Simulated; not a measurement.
## Ta3AsAu2O13: the effect of Hubbard term

Crystal: Ta3AsAu2O13.

```
CELL_PARAMETERS angstrom
5.72385 -0.00745 -0.00403
1.30279 6.25499 0.00561
0.27574 1.30074 8.36754
ATOMIC_POSITIONS crystal
Ta 0.21713 0.30521 0.58431
Ta 0.03325 0.11123 0.99855
Ta 0.58248 0.62145 0.50482
As 0.58707 0.89691 0.83049
Au 0.58004 0.09228 0.18613
Au 0.04485 0.82077 0.44682
O 0.66201 0.69726 0.71088
O 0.51632 0.13418 0.69625
O 0.85098 0.88773 0.91932
O 0.34466 0.87003 0.94651
O 0.73015 0.29240 0.03095
O 0.24622 0.21809 0.11075
O 0.12900 0.09398 0.49104
O 0.48032 0.38887 0.43499
O 0.05966 0.26685 0.78594
O 0.93330 0.53240 0.45645
O 0.49975 0.85161 0.34971
O 0.25256 0.62988 0.62473
O 0.91878 0.95175 0.22636
```

The cell was built by a generator and needn't be a form met in nature.

Alike in all runs:

```yaml
Program: an electronic-structure code
Task: projected density of states
Functional: PBE
Potentials_or_basis: built-in PAW
Cutoff: "420 eV (not typed: the program's choice for these potentials)"
k_mesh: 5 × 5 × 4
Occupations: fermi-dirac, width 0.05 eV
Spin: no spin polarisation
Hubbard_projectors: ortho-atomic (the default)
Double_counting: fll (the default)
```

```tsv
Hubbard term	gap on the mesh (eV)	pressure (GPa)	largest force (eV/Å)
Au d U = 2 eV, Ta d U = 2 eV	?	?	?
Au d U = 4 eV, Ta d U = 4 eV	1.46	1.4	0.23
Au d U = 6 eV, Ta d U = 6 eV	1.45	2.3	0.35
Au d U = 8 eV, Ta d U = 8 eV	1.41	3.2	0.51
```

Problem. What does the run with Hubbard term Au d U = 2 eV, Ta d U = 2 eV give?

Solution. gap on the mesh 1.41 eV; pressure 0.7 GPa; largest force 0.13 eV/Å.

Worked out: A straight line through the other rows of the gap on the mesh, of slope -0.0125 eV per eV, extrapolates to 1.49 eV, against the run's 1.41. A straight line through the other rows of the pressure, of slope 0.45 GPa per eV, extrapolates to 0.5 GPa, against the run's 0.7. A straight line through the other rows of the largest force, of slope 0.07 eV/Å per eV, extrapolates to 0.08 eV/Å, against the run's 0.13.

Caveats: odd divisions of the mesh miss points on the zone boundary, where band edges often lie, so the gap on the mesh can be too wide; spin-orbit coupling is left out, which moves the levels of the heavy elements; the density of states is complete only up to the lowest level of the last band computed.

A k mesh can miss the band edges.

Cost: 4 timed runs behind this (inputs of 19 atoms) took 4 to 4.3 min of wall time each, on 8 threads of Arm Neoverse V2. Launch command: `dft run input.yaml --threads 8 --pin off --max-ram 20480MiB --backend cpu --events-out ev --progress --plain --runs-dir out`. The hosts were shared, so the times are rough. The program was a development build.
